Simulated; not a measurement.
# LaO2 (CdI2 type): other levels of theory at one geometry

The task here is to estimate one member of a computed series from the others.

Computed with an electronic-structure code (DFT at several levels, plane waves, PAW, unless a step's input says otherwise).

1 further run of the same task is left out (set aside as unsound or not needed). Runs told in other sessions of the task aren't counted.

## Starting point

Symmetry: P-3m1, No. 164, trigonal system. Conventional cell: a = 3.850 Å, b = 3.850 Å, c = 4.171 Å, α = 90.00°, β = 90.00°, γ = 120.00°. La (site symmetry -3m) is surrounded by 6 O at 2.42 Å. Around O (site symmetry 3m) lie 3 La at 2.42 Å.

As a file:

```cif
data_structure
_symmetry_space_group_name_H-M 'P 1'
_symmetry_Int_Tables_number 1
_cell_length_a 3.8500
_cell_length_b 3.8500
_cell_length_c 4.1708
_cell_angle_alpha 90.000
_cell_angle_beta 90.000
_cell_angle_gamma 120.000
_cell_volume 53.54
loop_
_atom_site_label
_atom_site_type_symbol
_atom_site_fract_x
_atom_site_fract_y
_atom_site_fract_z
_atom_site_occupancy
La1 La 0.00000 0.00000 0.00000 1
O1 O 0.33333 0.66667 0.22772 1
O2 O 0.66667 0.33333 0.77228 1
```

This cell comes from an earlier session at PBE: 17.846 Å³/atom at 0.01 GPa, on a 12×12×6 mesh, no gap.

Levels to run: PBE+SOC; r²SCAN; PBEsol; LDA. Hardware: 2 threads of Arm Neoverse V2, shared host.

Set-up of the first run:

Input file input.yaml:

```yaml
crystal:
  lattice:
    - [3.8499501985, 0.0, 0.0]
    - [-1.9249750992, 3.3341546752, 0.0]
    - [0.0, 0.0, 4.170765421]
  atoms:
    - { symbol: La, position: [0.0, 0.0, 0.0] }
    - { symbol: O, position: [0.3333333333, 0.6666666667, 0.2277213421] }
    - { symbol: O, position: [0.6666666667, 0.3333333333, 0.7722786579] }
basis:
  ecutwfc: 420
  ecutrho_ratio: 4
kpoints:
  mp_grid: { grid: [12, 12, 6] }
hamiltonian:
  xc: pbe
scf:
  occupations: { method: gaussian, width: 0.05 }
output:
  forces: true
  stress: true
  eigenvalues: true
  populations: true
  hubbard: { sites: [{ species: La, l: f }] }
  dos: { projected: true, de: 0.02 }
  write_density: true
  write_potential: true
  elf: true
  volumetric_format: npy
magnetization:
  noncollinear: true
  spin_orbit: true
```

The run is started by

```console
> dft run input.yaml --threads 2 --pin off --max-ram 2662MiB --backend cpu --events-out ev --progress --plain --runs-dir out
```

Steps of the session up to this table: PBE+SOC; r²SCAN; PBEsol; LDA.

One table of the session follows, with a row left open; its other results are not shown here.

```
  level  pressure (GPa)
    PBE             0.0
    LDA            -6.8
 PBEsol            -3.9
PBE+SOC               ?
 r²SCAN            -1.2
```

Estimate the missing values for PBE+SOC.

**Answer.** pressure (GPa): -0.3. In the column «pressure (GPa)» it lies between r²SCAN (-1.2) and PBE (0.0).

The pressure runs from -6.8 GPa (LDA) to 0.0 GPa (PBE); a negative pressure means that level wants a smaller cell, a positive one a larger cell. Total energies of different levels have different zeros and can't be compared.

Wall times with 3 atoms in the input: LDA single point, 3 s; PBEsol single point, 3.1 s; r2SCAN single point, 7.6 s; PBE single point, 18 s; PBE single point with spin-orbit coupling, 27 s. They ran on 2 threads of Arm Neoverse V2. This isn't a like-for-like benchmark. The machines were shared, so the times are rough. The program was a development build.
